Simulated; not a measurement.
Wanted: the native input for a run.

```yaml
Task: band structure
Functional: r2SCAN
Potentials_or_basis: all-electron LAPW, scalar-relativistic
Cutoff: 282 eV (chosen from the basis error)
Basis_error_allowed: 0.002 eV/atom
k_mesh: 8 × 8 × 2
Occupations: fermi-dirac, width 0.05 eV
Spin: collinear spin, ferromagnetic start
Starting_moments: "[1.0, 1.0, 0.0, 0.6, 0.0] μB"
```

Crystal: NiMoIrPdW.

```
CELL_PARAMETERS angstrom
2.76078 0.00000 0.00000
-1.38039 2.39090 0.00000
0.00000 0.00000 11.34051
ATOMIC_POSITIONS crystal
Ni 0.00000 0.00000 0.70917
Mo 0.66667 0.33333 0.29425
Pd 0.66667 0.33333 0.89901
Ir 0.00000 0.00000 0.10604
W 0.66667 0.33333 0.52921
```

The cell was built by a generator and needn't be a form met in nature.

The input as run:

input.yaml

```yaml
crystal:
  lattice:
    - [2.76078, 0.0, 0.0]
    - [-1.38039, 2.3909, 0.0]
    - [0.0, 0.0, 11.34051]
  atoms:
    - { symbol: Ni, position: [0.0, 0.0, 0.70917], spin: 1.0 }
    - { symbol: Mo, position: [0.66667, 0.33333, 0.29425], spin: 1.0 }
    - { symbol: Pd, position: [0.66667, 0.33333, 0.89901] }
    - { symbol: Ir, position: [0.0, 0.0, 0.10604], spin: 0.6 }
    - { symbol: W, position: [0.66667, 0.33333, 0.52921] }
kpoints:
  mp_grid: { grid: [8, 8, 2] }
  band_path:
    path:
      - [0.0, 0.0, 0.0]
      - [0.5, 0.0, 0.0]
      - [0.3333333333, 0.3333333333, 0.0]
      - [0.0, 0.0, 0.0]
      - [0.0, 0.0, 0.5]
      - [0.5, 0.0, 0.5]
      - [0.3333333333, 0.3333333333, 0.5]
      - [0.0, 0.0, 0.5]
    npoints: 12
scf:
  occupations: { method: fermi_dirac, width: 0.05 }
hamiltonian:
  xc: r2scan
  pseudopotentials: { kind: all_electron, lapw: { basis_error: 0.002 } }
magnetization:
  spin_polarized: true
output:
  forces: true
  stress: true
  eigenvalues: true
```

Potentials or basis: all-electron LAPW, scalar-relativistic.

The run is started by

```console
$ dft run input.yaml --threads 8 --pin off --max-ram 24576MiB --backend cpu --events-out ev --progress --plain --runs-dir out
```

It gave:

```yaml
Pressure: -4.7 GPa
Largest_force: 0.265 eV/Å
Band_gap_along_the_path: none (metal or under the smearing width)
Net_moment: 0.25 μB per cell
Absolute_moment: 0.36 μB per cell
Site_moments: Ni +0.26; Mo -0.01; Pd +0.01; Ir -0.01; W +0.02 μB
```

Caveat: the k mesh is thin for a metal, which can move the energy by tens of meV per atom; spin-orbit coupling is left out, which moves the levels of the heavy elements; the starting moments weren't kept.

It took 97 s on 8 threads of Intel(R) Xeon(R) Platinum 8259CL CPU @ 2.50GHz (Skylake/Cascade Lake) (shared host), peak memory 1.9 GiB.
